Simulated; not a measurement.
# LiPbF3: lattice vibrations and screening, part 2 of 4

The task, for LiPbF3: find the equilibrium cell, relax to small forces and stress, get the zone-centre modes and read the electric field gradients at the nuclei.

DFT PBE, scalar-relativistic, plane waves, PAW. The cell was made up by rule, so the compound may not exist in this form.

### 4 Relaxing cell and atoms

input.yaml

```yaml
crystal:
  lattice:
    - [4.7940940874, 0.0, 0.0]
    - [0.0, 4.7940940874, 0.0]
    - [0.0, 0.0, 4.7940940874]
  atoms:
    - { symbol: Li, position: [0.5, 0.5, 0.5] }
    - { symbol: Pb, position: [0.0, 0.0, 0.0] }
    - { symbol: F, position: [0.5, 0.0, 0.0] }
    - { symbol: F, position: [0.0, 0.5, 0.0] }
    - { symbol: F, position: [0.0, 0.0, 0.5] }
basis:
  ecutwfc: 420
kpoints:
  mp_grid: { grid: [6, 6, 6] }
hamiltonian:
  xc: pbe
scf:
  occupations: { method: gaussian, width: 0.02 }
output:
  forces: true
  stress: true
  eigenvalues: true
  write_density: true
  write_potential: true
  elf: true
  volumetric_format: npy
relax:
  adjacent_minimum: "off"
  f_tol: 0.005
  max_steps: 80
  cell: { stress_tol: 0.05 }
```

On the command line:

```
dft run input.yaml --threads 1 --pin off --max-ram 3072MiB --backend cpu --events-out ev --progress --plain --runs-dir out
```

The log of the run:

```text
Warning: RAYON_NUM_THREADS=1 ignored (pool sized by the plan → 1); use --threads N
Engine: dft, aarch64-unknown-linux-gnu
Pseudopotentials: kind: paw
Pseudopotential: Li, paw, valence charge 3, recommended cutoff 420 eV (normal), Li.paw
Pseudopotential: Pb, paw, valence charge 14, recommended cutoff 420 eV (normal), Pb.paw
Pseudopotential: F, paw, valence charge 7, recommended cutoff 420 eV (normal), F.paw
Functional definition: PBE
  parameter kappa = 0.804
  parameter beta = 0.06672455060314922
  exchange = pbe_x(kappa = kappa, mu = beta*pi^2/3)
  correlation = pbe_c(beta = beta)
Crystal: 5 atoms, lattice volume = 110.184 Å³
Basis set: ecut = 420 eV, 2109 PW (Γ), exchange–correlation on 72×72×72 points (8 copies of the dense FFT grid, shifted against one another)
Bands: 24, of which v1, the nominal top of the filled ones, is band 19 counted from 1 (18 counted from 0)
Symmetry: 48 space group operations
Space group: Pm-3m (ITA 221), of the structure as read, at distance tolerance 4.8e-5 Å
k-points: 20 of 216
Non-local potential: Li, projectors of the file, l = 0: 3, l = 1: 2, l = 2: 1
Non-local potential: Pb, projectors of the file, l = 0: 2, l = 1: 2, l = 2: 2, l = 3: 2
Non-local potential: F, projectors of the file, l = 0: 2, l = 1: 2, l = 2: 1
PAW form: soft (Blöchl's): semilocal exchange-correlation on the pseudo side does not see the compensation charge
PAW one-centre angular grid: Li, 110 points (default); XC on 64 Gauss nodes
PAW one-centre angular grid: Pb, 590 points (default); XC on 64 Gauss nodes
PAW one-centre angular grid: F, 110 points (default); XC on 64 Gauss nodes
Initial density: superposition of atomic densities (neutral atoms: chi_scale 0, normalization atom), corrected by the library's trained network
Initial wavefunctions: pseudopotential atomic-orbital guess
Functional: x = pbe(κ = 0.804, μ = 0.2195149727645171), c = pbe(β = 0.06672455060314922)
SCF iter   1: F=—  HF=-14538.318349 eV  |F-HF|=—  |Δ(HF+E_count)|=         —  Δρ=1.65e-3  dr2=1.78e-3  ethr=1.77e-3  ⟨swp⟩=7.1  Hψ=2421  notcnv=0
preconditioner: auto → Resta (q_TF=auto, 2.285 Å⁻¹)  ε∞=3.0  [insulator: Δε(μ)=1.875 eV  Ē_g=14.965 eV  σ=0.020 eV  W_gap=1.00  n_scr=26 (ndim 8)  ℏωp=21.2 eV  f_vac=0.338  D(μ)=0.00/eV (n_scr^D=0)  ε∞_Penn≈3.0]
SCF iter   2: F=—  HF=-14538.318688 eV  |F-HF|=—  |Δ(HF+E_count)|=   3.39e-4  Δρ=8.04e-4  dr2=4.77e-4  ethr=4.68e-6  ⟨swp⟩=2.2  Hψ=965  notcnv=0  defer=20
SCF iter   3: F=—  HF=-14538.318918 eV  |F-HF|=—  |Δ(HF+E_count)|=   2.30e-4  Δρ=3.79e-4  dr2=1.52e-4  ethr=1.25e-6  ⟨swp⟩=2.0  Hψ=696  notcnv=0  defer=20
SCF iter   4: F=—  HF=-14538.319090 eV  |F-HF|=—  |Δ(HF+E_count)|=   1.72e-4  Δρ=8.81e-5  dr2=6.43e-6  ethr=3.99e-7  ⟨swp⟩=2.0  Hψ=736  notcnv=0  defer=20
SCF iter   5: F=—  HF=-14538.318934 eV  |F-HF|=—  |Δ(HF+E_count)|=   1.55e-4  Δρ=1.62e-5  dr2=6.07e-7  ethr=1.69e-8  ⟨swp⟩=3.0  Hψ=799  notcnv=0  defer=20
SCF iter   6: F=-14538.318935 eV  HF=-14538.318935 eV  |F-HF|=3.75e-8  |Δ(HF+E_count)|=   6.87e-7  Δρ=5.59e-6  dr2=5.60e-8  ethr=2.63e-10  ⟨swp⟩=12.4  Hψ=3397  notcnv=0
SCF 1 converged in 6 iterations: F = -14538.318935 eV  dr2 = 5.60e-8
relax step   1: F+E_penalty+E_count = -14538.31893521 eV  Δ(F+E_penalty+E_count) = +0.000e0 eV  max|allowed force component| = 1.062e-29 eV/Å  Δτ_max = 0.0000 Å  P = +0.393 GPa  Ω = 110.184 Å³  (6 SCF iters, dr2 threshold 1.00e-7 eV, accepted)
Crystal: 5 atoms, lattice volume = 111.396 Å³
Initial density: handed on by an earlier stage of this run
Initial wavefunctions: those handed on with the density
iter 1 solved again at ethr=1.73e-6 eV; its pass at ethr=3.10e-3 eV (dr2=6.59e-4 eV) is discarded
SCF iter   1: F=—  HF=-14538.318016 eV  |F-HF|=—  |Δ(HF+E_count)|=         —  Δρ=5.26e-4  dr2=6.05e-4  ethr=1.73e-6  ⟨swp⟩=2.2  Hψ=2819  notcnv=0
preconditioner: auto → Resta (q_TF=auto, 2.281 Å⁻¹)  ε∞=3.0  [insulator: Δε(μ)=1.919 eV  Ē_g=14.913 eV  σ=0.020 eV  W_gap=1.00  n_scr=26 (ndim 8)  ℏωp=21.1 eV  f_vac=0.339  D(μ)=0.00/eV (n_scr^D=0)  ε∞_Penn≈3.0]
SCF iter   2: F=—  HF=-14538.317827 eV  |F-HF|=—  |Δ(HF+E_count)|=   1.88e-4  Δρ=3.56e-4  dr2=1.52e-4  ethr=1.59e-6  ⟨swp⟩=2.5  Hψ=734  notcnv=0
SCF iter   3: F=—  HF=-14538.317603 eV  |F-HF|=—  |Δ(HF+E_count)|=   2.24e-4  Δρ=1.99e-4  dr2=4.63e-5  ethr=4.00e-7  ⟨swp⟩=2.1  Hψ=839  notcnv=0
SCF iter   4: F=—  HF=-14538.317591 eV  |F-HF|=—  |Δ(HF+E_count)|=   1.23e-5  Δρ=4.33e-5  dr2=3.14e-6  ethr=1.22e-7  ⟨swp⟩=2.0  Hψ=662  notcnv=0
SCF iter   5: F=-14538.317591 eV  HF=-14538.317591 eV  |F-HF|=1.75e-7  |Δ(HF+E_count)|=   3.61e-7  Δρ=1.22e-5  dr2=2.27e-7  ethr=1.02e-9  ⟨swp⟩=8.0  Hψ=3556  notcnv=0
SCF 2 converged in 5 iterations: F = -14538.317591 eV  dr2 = 2.27e-7
relax step   2: F+E_penalty+E_count = -14538.31759145 eV  Δ(F+E_penalty+E_count) = +1.344e-3 eV  max|allowed force component| = 1.901e-29 eV/Å  Δτ_max = 0.0000 Å  P = -0.094 GPa  Ω = 111.396 Å³  energy of the carried Pulay correction = -2.462e-3 eV  (5 SCF iters, dr2 threshold 3.87e-7 eV, accepted)
Crystal: 5 atoms, lattice volume = 111.160 Å³
iter 1 solved again at ethr=1.12e-7 eV; its pass at ethr=3.10e-3 eV (dr2=4.26e-5 eV) is discarded
SCF iter   1: F=—  HF=-14538.318319 eV  |F-HF|=—  |Δ(HF+E_count)|=         —  Δρ=1.06e-4  dr2=2.26e-5  ethr=1.12e-7  ⟨swp⟩=2.0  Hψ=2448  notcnv=0
preconditioner: auto → Resta (q_TF=auto, 2.281 Å⁻¹)  ε∞=3.0  [insulator: Δε(μ)=1.915 eV  Ē_g=14.929 eV  σ=0.020 eV  W_gap=1.00  n_scr=26 (ndim 8)  ℏωp=21.1 eV  f_vac=0.338  D(μ)=0.00/eV (n_scr^D=0)  ε∞_Penn≈3.0]
SCF iter   2: F=—  HF=-14538.318144 eV  |F-HF|=—  |Δ(HF+E_count)|=   1.75e-4  Δρ=7.27e-5  dr2=5.39e-6  ethr=5.94e-8  ⟨swp⟩=2.1  Hψ=697  notcnv=0
SCF iter   3: F=—  HF=-14538.318139 eV  |F-HF|=—  |Δ(HF+E_count)|=   5.15e-6  Δρ=3.84e-5  dr2=1.64e-6  ethr=1.42e-8  ⟨swp⟩=2.1  Hψ=832  notcnv=0
SCF iter   4: F=—  HF=-14538.318139 eV  |F-HF|=—  |Δ(HF+E_count)|=   4.94e-7  Δρ=8.41e-6  dr2=8.82e-8  ethr=4.31e-9  ⟨swp⟩=2.0  Hψ=661  notcnv=0
SCF iter   5: F=-14538.318139 eV  HF=-14538.318139 eV  |F-HF|=3.67e-9  |Δ(HF+E_count)|=   1.70e-9  Δρ=1.89e-6  dr2=4.76e-9  ethr=5.83e-11  ⟨swp⟩=8.1  Hψ=2834  notcnv=0
SCF 3 converged in 5 iterations: F = -14538.318139 eV  dr2 = 4.76e-9
relax step   3: F+E_penalty+E_count = -14538.31813869 eV  Δ(F+E_penalty+E_count) = -5.472e-4 eV  max|allowed force component| = 3.570e-30 eV/Å  Δτ_max = 0.0000 Å  P = -0.001 GPa  Ω = 111.160 Å³  energy of the carried Pulay correction = -1.984e-3 eV  (5 SCF iters, dr2 threshold 2.21e-8 eV, accepted)
Initial wavefunctions: pseudopotential atomic-orbital guess (no wavefunctions were taken with the density)
iter 1 solved again at ethr=1.66e-7 eV; its pass at ethr=3.10e-3 eV (dr2=6.30e-5 eV) is discarded
SCF iter   1: F=—  HF=-14538.320254 eV  |F-HF|=—  |Δ(HF+E_count)|=         —  Δρ=7.01e-5  dr2=8.27e-7  ethr=1.66e-7  ⟨swp⟩=3.3  Hψ=3584  notcnv=0
preconditioner: auto → Resta (q_TF=auto, 2.281 Å⁻¹)  ε∞=3.0  [insulator: Δε(μ)=1.914 eV  Ē_g=14.928 eV  σ=0.020 eV  W_gap=1.00  n_scr=26 (ndim 8)  ℏωp=21.1 eV  f_vac=0.338  D(μ)=0.00/eV (n_scr^D=0)  ε∞_Penn≈3.0]
SCF iter   2: F=—  HF=-14538.320113 eV  |F-HF|=—  |Δ(HF+E_count)|=   1.41e-4  Δρ=3.09e-5  dr2=2.94e-7  ethr=2.18e-9  ⟨swp⟩=2.0  Hψ=840  notcnv=0
SCF iter   3: F=—  HF=-14538.320121 eV  |F-HF|=—  |Δ(HF+E_count)|=   8.03e-6  Δρ=1.59e-5  dr2=3.20e-8  ethr=7.74e-10  ⟨swp⟩=2.0  Hψ=646  notcnv=0
SCF iter   4: F=—  HF=-14538.320124 eV  |F-HF|=—  |Δ(HF+E_count)|=   2.54e-6  Δρ=5.38e-7  dr2=2.10e-10  ethr=8.42e-11  ⟨swp⟩=2.0  Hψ=840  notcnv=0
SCF iter   5: F=—  HF=-14538.320124 eV  |F-HF|=—  |Δ(HF+E_count)|=  3.73e-10  Δρ=1.97e-7  dr2=5.23e-11  ethr=1.00e-12  ⟨swp⟩=6.5  Hψ=2251  notcnv=0
SCF iter   6: F=-14538.320124 eV  HF=-14538.320124 eV  |F-HF|=7.28e-12  |Δ(HF+E_count)|=  8.00e-11  Δρ=3.90e-8  dr2=2.73e-12  ethr=1.00e-12  ⟨swp⟩=5.6  Hψ=1918  notcnv=0
SCF 4 converged in 6 iterations: F = -14538.320124 eV  dr2 = 2.73e-12
relax step   4: F+E_penalty+E_count = -14538.32012350 eV  Δ(F+E_penalty+E_count) = -1.985e-3 eV  max|allowed force component| = 1.394e-29 eV/Å  Δτ_max = 0.0000 Å  P = +0.039 GPa  Ω = 111.160 Å³  stress off target by 3.90e-2 GPa  SCF on the basis re-selected at this cell (its energy is not comparable with the rows above)  (6 SCF iters)
basis re-selected at this cell: Δ(F+E_penalty+E_count) = -1.985e-3 eV, ΔP = +0.040 GPa vs the last step (what re-selecting the basis moved, of the pressure what is left beyond the Pulay correction that the steps carried, after the strain that the cell walked since its last selection, with what the two solves' SCF thresholds leave and, on support functions, any second-order correction that the steps lacked; it is no measure of the basis error at this ecutwfc). This SCF's stress stands 3.90e-2 GPa from its target on what of the cell is left free (relax.cell.stress_tol is 5.00e-2 GPa) and its largest allowed force component is 1.39e-29 eV/Å (relax.f_tol is 5.00e-3 eV/Å): within both
SCF converged after 6 iterations
Free energy (F): -14538.320124 eV
Harris-Foulkes:  -14538.320124 eV  (|F-HF|=7.28e-12)
Internal energy: -14538.320124 eV  (E = F + TS)
E sigma→0 (E₀):  -14538.320124 eV
Fermi energy:    3.885051 eV
--- Per-component energies (eV) ---
  E_band       = -366.364957
  E_kinetic    = 924.429845
  E_local      = -4078.468960  (includes V_loc(G=0)·N_el)
  E_nonlocal   = 536.956260
  E_hartree    = 1621.340625
  E_xc         = -471.598139
  E_vxc        = -453.431878  (∫ρ·V_xc dr)
  E_paw        = -11023.798777  (= ΣΔE_a)
  E_vpaw       = -538.537620  (= ΣTr[D̂ρ^β])
  E_aug_tail   = 0.006182  (compensation charges beyond the density's cutoff)
  E_ewald      = -2047.187160
  E_smearing   = -0.000000  (= −TS)
  E_closure    = 0.000000  (closes the sum)
  Σ components = -14538.320124   (vs F -14538.320124, Δ=0.00e0)
--- Forces (eV/Å), atoms counted from 1 ---
  atom   1  Li    -0.00000000     0.00000000    -0.00000000
  atom   2  Pb     0.00000000     0.00000000     0.00000000
  atom   3  F     -0.00000000     0.00000000     0.00000000
  atom   4  F     -0.00000000     0.00000000     0.00000000
  atom   5  F     -0.00000000    -0.00000000    -0.00000000
  max |Σ_I F_I| component: 1.97e-29 eV/Å
--- Stress (GPa, compression-positive) ---
        0.038989       0.000000      -0.000000
        0.000000       0.038989       0.000000
       -0.000000       0.000000       0.038989
  P = ⅓ Tr σ = 0.0390 GPa (0.390 kbar)
--- Band table (eV; the first three rows and the last of 20) ---
  k-point 0: bands = ["-46.3638", "-19.6965", "-19.5549", "-19.5549", "-13.0476", "-13.0476", "-13.0476", "-12.7920", "-12.7920", "-2.9347", "-2.4803", "-2.4803", "-2.4803", "-0.8311", "-0.8311", "-0.8311", "-0.7772", "-0.7772", "-0.7772", "4.8418", "8.2862", "8.2862", "8.2862", "10.7207"]
  k-point 1: bands = ["-46.3638", "-19.6821", "-19.5547", "-19.5471", "-13.0498", "-13.0498", "-13.0476", "-12.8554", "-12.7920", "-3.6721", "-2.4521", "-2.4521", "-1.6622", "-0.8340", "-0.8340", "-0.7928", "-0.7849", "-0.7849", "-0.6295", "4.9677", "7.6952", "8.3438", "8.3438", "10.3024"]
  k-point 2: bands = ["-46.3638", "-19.6579", "-19.5542", "-19.5260", "-13.0542", "-13.0542", "-13.0475", "-12.9823", "-12.7920", "-4.2375", "-2.3933", "-2.3933", "-1.3397", "-0.8469", "-0.8469", "-0.8220", "-0.7943", "-0.7943", "0.2862", "5.1391", "6.9698", "8.5377", "8.5377", "9.3746"]
  k-point 19: bands = ["-46.3638", "-19.5100", "-19.5100", "-19.5100", "-13.1523", "-13.1523", "-13.0653", "-13.0653", "-13.0653", "-6.0731", "-1.3174", "-1.3174", "-1.3174", "-0.8027", "-0.8027", "-0.5013", "-0.5013", "-0.5013", "2.9283", "6.2765", "6.2765", "6.2765", "6.5919", "7.8208"]
--- Relaxed structure (3 steps of the walk, 3 accepted, 1 SCFs on fresh bases) ---
  F+E_penalty+E_count = -14538.32012350 eV   max|allowed force component| = 1.394e-29 eV/Å   (the final SCF, on the basis selected at the relaxed cell)
  cell:  # Å, volume = 111.1602 Å³
    - [4.808206876677945, -1.2638915260041235e-34, -6.419766481290787e-35]
    - [2.0061770254033742e-36, 4.808206876677945, -3.2098832406453934e-35]
    - [-6.419766481290787e-35, -3.2098832406453934e-35, 4.808206876677945]
  atoms:
    - { symbol: Li, position: [0.5, 0.5, 0.5] }
    - { symbol: Pb, position: [1.4646395042953603e-37, 3.086204670227374e-37, -1.0461710773544101e-38] }
    - { symbol: F, position: [0.5, 1.5169480584888728e-37, -1.1507881821669072e-37] }
    - { symbol: F, position: [-2.720044794983231e-37, 0.5, -6.277026447075895e-38] }
    - { symbol: F, position: [-1.673873719729721e-37, -3.4523645463849575e-37, 0.5] }
```

It took 14 s on 1 thread of Arm Neoverse V2, shared host; peak memory 0.38 GiB.

Step by step:

```
step  energy from step 1 (eV/cell)  largest force component (eV/Å)  pressure (GPa)  volume (Å³)
   1                        0.0000                          0.0000            0.39       110.18
   2                        0.0013                          0.0000           -0.09       111.40
   3                        0.0008                          0.0000            0.00       111.16
   4                       -0.0012                          0.0000            0.04       111.16
```

Step 1 is the start. Step 4 repeats the geometry before it on a plane-wave basis chosen anew for that cell, so its energy need not be comparable with the rows above. The walk judges its steps with a correction for the finite basis (Pulay term) that this column leaves out, so accepted steps can climb here and lower ones be refused.

|  | before | after | change |
| --- | --- | --- | --- |
| a (Å) | 4.794 | 4.808 | +0.3 % |
| b (Å) | 4.794 | 4.808 | +0.3 % |
| c (Å) | 4.794 | 4.808 | +0.3 % |
| volume (Å³/atom) | 22.04 | 22.23 | +0.9 % |
| shortest distance (Å) | 2.397 | 2.404 | +0.3 % |
| space group (0.01 Å) | Pm-3m | Pm-3m | same |

The run keeps the 48 symmetry operations of the start, so it could not have lowered the symmetry.

Density in a lattice plane of the grid's cell (edges 4.81 and 4.81 Å, at 0.000 of the third edge), which holds Pb and F.

Values in e/Å³, 12 rows by 12 columns:
```
 5.93  3.70  1.06  0.28  0.49  2.61  5.75  2.61  0.49  0.28  1.06  3.70
 1.60  1.06  0.38  0.13  0.16  0.42  0.67  0.42  0.16  0.13  0.38  1.06
 0.38  0.28  0.13  0.06  0.05  0.08  0.10  0.08  0.05  0.06  0.13  0.28
 0.83  0.49  0.16  0.05  0.02  0.02  0.02  0.02  0.02  0.05  0.16  0.49
 6.07  2.61  0.42  0.08  0.02  0.01  0.01  0.01  0.02  0.08  0.42  2.61
13.34  5.75  0.67  0.10  0.02  0.01  0.01  0.01  0.02  0.10  0.67  5.75
 6.07  2.61  0.42  0.08  0.02  0.01  0.01  0.01  0.02  0.08  0.42  2.61
 0.83  0.49  0.16  0.05  0.02  0.02  0.02  0.02  0.02  0.05  0.16  0.49
 0.38  0.28  0.13  0.06  0.05  0.08  0.10  0.08  0.05  0.06  0.13  0.28
 1.60  1.06  0.38  0.13  0.16  0.42  0.67  0.42  0.16  0.13  0.38  1.06
 5.93  3.70  1.06  0.28  0.49  2.61  5.75  2.61  0.49  0.28  1.06  3.70
10.27  5.93  1.60  0.38  0.83  6.07 13.34  6.07  0.83  0.38  1.60  5.93
```
Columns run along the first of these edges and rows up along the second, over one cell in 12 and 12 even steps from the bottom left corner. Atoms in the plane (fractional): Pb at (0.00, 1.00), F at (0.50, 1.00), F at (1.00, 0.50).

ELF in the same plane.

Values, 12 rows by 12 columns:
```
0.06 0.21 0.43 0.16 0.45 0.80 0.77 0.80 0.45 0.16 0.43 0.21
0.41 0.43 0.35 0.12 0.23 0.64 0.74 0.64 0.23 0.12 0.35 0.43
0.18 0.16 0.12 0.05 0.06 0.26 0.38 0.26 0.06 0.05 0.12 0.16
0.54 0.45 0.23 0.06 0.01 0.04 0.07 0.04 0.01 0.06 0.23 0.45
0.74 0.80 0.64 0.26 0.04 0.01 0.01 0.01 0.04 0.26 0.64 0.80
0.45 0.77 0.74 0.38 0.07 0.01 0.00 0.01 0.07 0.38 0.74 0.77
0.74 0.80 0.64 0.26 0.04 0.01 0.01 0.01 0.04 0.26 0.64 0.80
0.54 0.45 0.23 0.06 0.01 0.04 0.07 0.04 0.01 0.06 0.23 0.45
0.18 0.16 0.12 0.05 0.06 0.26 0.38 0.26 0.06 0.05 0.12 0.16
0.41 0.43 0.35 0.12 0.23 0.64 0.74 0.64 0.23 0.12 0.35 0.43
0.06 0.21 0.43 0.16 0.45 0.80 0.77 0.80 0.45 0.16 0.43 0.21
0.02 0.06 0.41 0.18 0.54 0.74 0.45 0.74 0.54 0.18 0.41 0.06
```
Columns run along the first of these edges and rows up along the second, over one cell in 12 and 12 even steps from the bottom left corner. Atoms in the plane (fractional): Pb at (0.00, 1.00), F at (0.50, 1.00), F at (1.00, 0.50).

Both are smooth fields of the valence electrons: close to the nuclei they are not physical.

Maxima of ELF outside the ion cores: 0.82 in the shell around F, 0.6 Å from F.

The cell was built by a swap of Cs by Li in CsPbF3; it need not be the stable form of this composition.

(Part 2 of 4 ends here.)
